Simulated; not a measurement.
# SrTi: the cost of one run

Program: an electronic-structure code. Level of theory: DFT PBE, scalar-relativistic, plane waves, PAW. These are calculated values, not measurements.

### 1 The system as given

It takes space group P-6m2 (No. 187, hexagonal). Conventional cell: a = 2.894 Å, b = 2.894 Å, c = 5.259 Å, α = 90.00°, β = 90.00°, γ = 120.00°. Mg (site symmetry -6m2) has 6 Mg at 2.89 Å and 6 Ti at 3.12 Å as nearest neighbours. Around Ti (site symmetry -6m2) lie 6 Ti at 2.89 Å and 6 Mg at 3.12 Å.

Coordinates:

```cif
data_structure
_symmetry_space_group_name_H-M 'P-6m2'
_symmetry_Int_Tables_number 187
_cell_length_a 2.8943
_cell_length_b 2.8943
_cell_length_c 5.2589
_cell_angle_alpha 90.000
_cell_angle_beta 90.000
_cell_angle_gamma 120.000
_cell_volume 38.15
loop_
_atom_site_label
_atom_site_type_symbol
_atom_site_symmetry_multiplicity
_atom_site_Wyckoff_symbol
_atom_site_fract_x
_atom_site_fract_y
_atom_site_fract_z
_atom_site_occupancy
Mg1 Mg 1 a 0.00000 0.00000 0.00000 1
Ti1 Ti 1 f 0.66667 0.33333 0.50000 1
```

The structure comes from the Materials Project (structure only).

### 2 One element swapped, cell strained: Mg → Sr, first probe

What differs from the listed cell: Sr takes all sites of Mg, and lengths are scaled by 1.108 as a first guess of the size; strain xx, yy, zz, yz, xz, xy = +0.7, +0.7, -0.8, +0.0, +0.0, +0.0 %.

Input file input.yaml:

```yaml
crystal:
  lattice:
    - [3.2279181719, 0.0, 0.0]
    - [-1.6139590859, 2.7954591382, 0.0]
    - [0.0, 0.0, 5.7776403161]
  atoms:
    - { symbol: Sr, position: [0.0, 0.0, 0.0] }
    - { symbol: Ti, position: [0.66666667, 0.33333333, 0.5] }
basis:
  ecutwfc: 420
kpoints:
  mp_grid: { grid: [6, 6, 4] }
hamiltonian:
  xc: pbe
scf:
  occupations: { method: gaussian, width: 0.1 }
output:
  forces: true
  stress: true
  eigenvalues: true
```

Q: Estimate wall time and peak memory on 1 thread of an x86-64 CPU, shared host.

About 1.2 s, with a peak of 0.34 GiB.
